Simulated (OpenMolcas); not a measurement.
# InPH4O (SMILES O[PH][InH2]): a chain of runs

Aim: a series of 8 runs (HF/def2-SVPD, CASSCF(4,4)/def2-SVPD, CASPT2(4,4)/def2-SVPD, CASPT2[IPEA 0](4,4)/def2-SVPD, SC-NEVPT2(4,4)/def2-SVPD, PC-NEVPT2(4,4)/def2-SVPD, MC-PDFT[tPBE](4,4)/def2-SVPD, MC-PDFT[ftPBE](4,4)/def2-SVPD) of InPH4O. 

The calculation is run with OpenMolcas 26.06.

1 further run of the same task is left out (set aside as unsound or not needed).

## (1) The structure to begin with

InPH4O has 7 atoms, charge 0, and is taken as a singlet. SMILES: `O[PH][InH2]`. One bond was lengthened or shortened from a relaxed shape.

Bond lengths: O1–P2 1.670 Å, P2–In3 2.503 Å, O1–H4 1.105 Å, P2–H5 1.430 Å, In3–H6 1.723 Å, In3–H7 1.728 Å. Angles: O1–P2–In3 100.9°, O1–P2–H5 100.1°, In3–P2–H5 92.3°, P2–O1–H4 109.0°, P2–In3–H6 120.5°, P2–In3–H7 117.4°, H6–In3–H7 122.0°.

## (2) The energy at HF/def2-SVPD (RICD fitting, core potential) (run 1)

File step1.inp:

```
&GATEWAY
BASLIB=$CurrDir
COORD
7
angstrom
O       -1.725990       0.122157       0.157391
P       -0.504290      -0.394743      -0.857309
In       1.515410       0.341157       0.424091
H       -2.634300       0.311800      -0.441900
H       -0.365190      -1.746843      -0.414009
H        1.396710       1.598457       1.596191
H        3.028610      -0.380443       0.004691
BASIS=def2-SVPD
GROUP=NoSym
RICD
&SEWARD
&SCF
PRORBITALS=0
```

The basis set def2-SVPD is read from a file made from the Basis Set Exchange's data (not shown).

Started as:

```sh
$ export MOLCAS_MEM=1860
$ pymolcas step1.inp > step1.log
```

The log of the run:

```text
--- Start Module: gateway ---
[...]
--- Stop Module: gateway /rc=_RC_ALL_IS_WELL_ ---
[...]
--- Start Module: seward ---
[...]
      Basis functions          111
--- Stop Module: seward /rc=_RC_ALL_IS_WELL_ ---
[...]
--- Start Module: scf ---
[...]
       Convergence after  12 Iterations
[...]
::    Total SCF energy                               -606.9358004218
[...]
      Total spin, S                                     0.0000000000
[...]
      Total electronic charge=   48.000000
      Total            charge=   -0.000000
[...]
      Dipole Moment (debye):
      Origin of the operator (angstrom)=    0.7977    0.1730    0.1534
                   X= -4.8016E-01               Y= -2.8349E-02               Z= -4.4624E-01           Total=  6.5612E-01
      Quadrupole Moment (debye*angstrom):
[...]
--- Stop Module: scf /rc=_RC_ALL_IS_WELL_ ---
[...]
```

Wall time 10 s (1 thread of AMD EPYC 7R43 (Zen 3), shared host); peak memory 0.085 GiB.

## (3) The energy at CASSCF(4,4)/def2-SVPD (RICD fitting, core potential) (run 2)

File step2.input:

```
* H4InOP CASSCF
>>> EXPORT MOLCAS_PRINT=2

&GATEWAY
  BasLib
  $CurrDir
  Coord
  7
  angstrom
  O       -1.725990       0.122157       0.157391
  P       -0.504290      -0.394743      -0.857309
  In       1.515410       0.341157       0.424091
  H       -2.634300       0.311800      -0.441900
  H       -0.365190      -1.746843      -0.414009
  H        1.396710       1.598457       1.596191
  H        3.028610      -0.380443       0.004691
  Basis
  def2-SVPD
  Group
  NoSym
  RICD

&SEWARD

&RASSCF
  FileOrb
  $CurrDir/step1.ScfOrb
  Spin
  1
  Nactel
  4 0 0
  Inactive
  22
  Ras2
  4
  OrbListing
  Nothing
```

The basis set def2-SVPD is read from a file made from the Basis Set Exchange's data (not shown).

Started as:

```sh
$ export MOLCAS_MEM=1860
$ pymolcas step2.input > step2.log
```

The log of the run:

```text
--- Start Module: gateway ---
[...]
--- Stop Module: gateway /rc=_RC_ALL_IS_WELL_ ---
[...]
--- Start Module: seward ---
[...]
      Basis functions          111
--- Stop Module: seward /rc=_RC_ALL_IS_WELL_ ---
[...]
--- Start Module: rasscf ---
[...]
      Number of active orbitals                  4
[...]
      Spin quantum number                      0.0
[...]
      Active orbitals                            4
[...]
      Number of CSFs                            20
[...]
      Number of root(s) required                 1
[...]
 ###    WARNING: Large orbital rotation.                                     ###
 ###############################################################################
      Molecular orbital  25 of symmetry 1 MO space 2  weight is    0.443431
[...]
 ###    WARNING: Large orbital rotation.                                     ###
 ###############################################################################
      Molecular orbital  26 of symmetry 1 MO space 2  weight is    0.416603
[...]
      Convergence after 21 iterations
[...]
      printout of CI-coefficients larger than  0.05 for root  1
      energy=    -606.962627
      conf/sym  1111     Coeff  Weight
             1  2200  -0.98700 0.97416
             6  2020   0.07966 0.00635
             8  2002   0.09449 0.00893
            14  0202   0.05506 0.00303
            15  uudd  -0.07884 0.00622
      Natural orbitals and occupation numbers for root  1
      sym 1:   1.985782   1.962245   0.020753   0.031220
      ************************************************************************************************************************
      *                                                    Final results                                                     *
[...]
::    RASSCF root number  1 Total energy:   -606.96262708
[...]
      Total electronic charge=   48.000000
      Total            charge=   -0.000000
[...]
      Dipole Moment (debye):
      Origin of the operator (angstrom)=    0.7977    0.1730    0.1534
                   X= -5.5990E-01               Y=  2.5599E-03               Z= -6.4153E-01           Total=  8.5151E-01
      Quadrupole Moment (debye*angstrom):
[...]
--- Stop Module: rasscf /rc=_RC_ALL_IS_WELL_ ---
[...]
```

It took 21 s on 1 thread of AMD EPYC 7R43 (Zen 3), shared host; peak memory 0.085 GiB.

Runs 3 to 7 aren't shown in full; the table further down has their settings and results.

## (4) The energy at MC-PDFT[ftPBE](4,4)/def2-SVPD (RICD fitting, core potential) (run 8)

File step8.input:

```
&GATEWAY
BASLIB = $CurrDir
COORD
7
angstrom
O       -1.725990       0.122157       0.157391
P       -0.504290      -0.394743      -0.857309
In       1.515410       0.341157       0.424091
H       -2.634300       0.311800      -0.441900
H       -0.365190      -1.746843      -0.414009
H        1.396710       1.598457       1.596191
H        3.028610      -0.380443       0.004691
BASIS = def2-SVPD
GROUP = NoSym
RICD
&SEWARD
&RASSCF
FILEORB = $CurrDir/step2.RasOrb
SPIN = 1
NACTEL = 4 0 0
INACTIVE = 22
RAS2 = 4
ORBLISTING = Nothing
&MCPDFT
KSDFT = FT:PBE
```

The basis set def2-SVPD is read from a file made from the Basis Set Exchange's data (not shown).

Started as:

```sh
$ export MOLCAS_MEM=1860
$ pymolcas step8.input > step8.log
```

The log of the run:

```text
--- Start Module: gateway ---
[...]
--- Stop Module: gateway /rc=_RC_ALL_IS_WELL_ ---
[...]
      Basis functions          111
[...]
--- Start Module: rasscf ---
[...]
      Number of active orbitals                  4
[...]
      Spin quantum number                      0.0
[...]
      Active orbitals                            4
[...]
      Number of CSFs                            20
[...]
      Number of root(s) required                 1
[...]
      Convergence after  4 iterations
[...]
      printout of CI-coefficients larger than  0.05 for root  1
      energy=    -606.962627
      conf/sym  1111     Coeff  Weight
             1  2200  -0.98700 0.97416
             6  2020   0.07966 0.00634
             8  2002   0.09449 0.00893
            14  0202   0.05506 0.00303
            15  uudd  -0.07884 0.00622
      Natural orbitals and occupation numbers for root  1
      sym 1:   1.985782   1.962246   0.020752   0.031221
      ************************************************************************************************************************
      *                                                    Final results                                                     *
[...]
::    RASSCF root number  1 Total energy:   -606.96262708
[...]
      Total electronic charge=   48.000000
      Total            charge=   -0.000000
[...]
      Dipole Moment (debye):
      Origin of the operator (angstrom)=    0.7977    0.1730    0.1534
                   X= -5.5996E-01               Y=  2.5630E-03               Z= -6.4157E-01           Total=  8.5158E-01
      Quadrupole Moment (debye*angstrom):
[...]
--- Stop Module: rasscf /rc=_RC_ALL_IS_WELL_ ---
[...]
--- Start Module: mcpdft ---
[...]
 ###    WARNING: Deprecation warning: KSDF should be replaced                ###
 ###    with FUNC keyword                                                    ###
 ###############################################################################
[...]
::    MCPDFT root number  1 Total energy:   -608.78770470
--- Stop Module: mcpdft /rc=_RC_ALL_IS_WELL_ ---
[...]
```

Run time: 13 s. Hardware: 1 thread of AMD EPYC 7R43 (Zen 3), shared host; peak memory 0.085 GiB.

## (5) All runs side by side

```
run                                                         level      active rule  inactive  energy (Eh)  dipole moment (D) of the reference  wall time
  1                   HF/def2-SVPD (RICD fitting, core potential)                –         –  -606.935800                                0.66       10 s
  2          CASSCF(4,4)/def2-SVPD (RICD fitting, core potential)  frontier window        22  -606.962627                                0.85       21 s
  3          CASPT2(4,4)/def2-SVPD (RICD fitting, core potential)  frontier window        22  -607.369685                                0.85       17 s
  4  CASPT2[IPEA 0](4,4)/def2-SVPD (RICD fitting, core potential)  frontier window        22  -607.370540                                0.85       15 s
  5       SC-NEVPT2(4,4)/def2-SVPD (RICD fitting, core potential)  frontier window        22  -607.364983                                0.85       14 s
  6       PC-NEVPT2(4,4)/def2-SVPD (RICD fitting, core potential)  frontier window        22  -607.365228                                0.85       14 s
  7   MC-PDFT[tPBE](4,4)/def2-SVPD (RICD fitting, core potential)  frontier window        22  -608.635788                                0.85       14 s
  8  MC-PDFT[ftPBE](4,4)/def2-SVPD (RICD fitting, core potential)  frontier window        22  -608.787705                                0.85       13 s
```

## (6) Outcome

| quantity | value |
| --- | --- |
| run 8, MC-PDFT[ftPBE](4,4)/def2-SVPD: total energy | -608.78770 Eh |
| run 8, MC-PDFT[ftPBE](4,4)/def2-SVPD: dipole moment (CASSCF density) | 0.85 D |

What this shows: Below the HF energy at the same shape and in the same basis (def2-SVPD): CASSCF(4,4) -26.8 mEh; CASPT2(4,4) -433.9 mEh; CASPT2[IPEA 0](4,4) -434.7 mEh; SC-NEVPT2(4,4) -429.2 mEh; PC-NEVPT2(4,4) -429.4 mEh. Active-space methods hold only the correlation inside their space unless a perturbation or CI step follows. All runs together took 2 min, the longest 21 s.
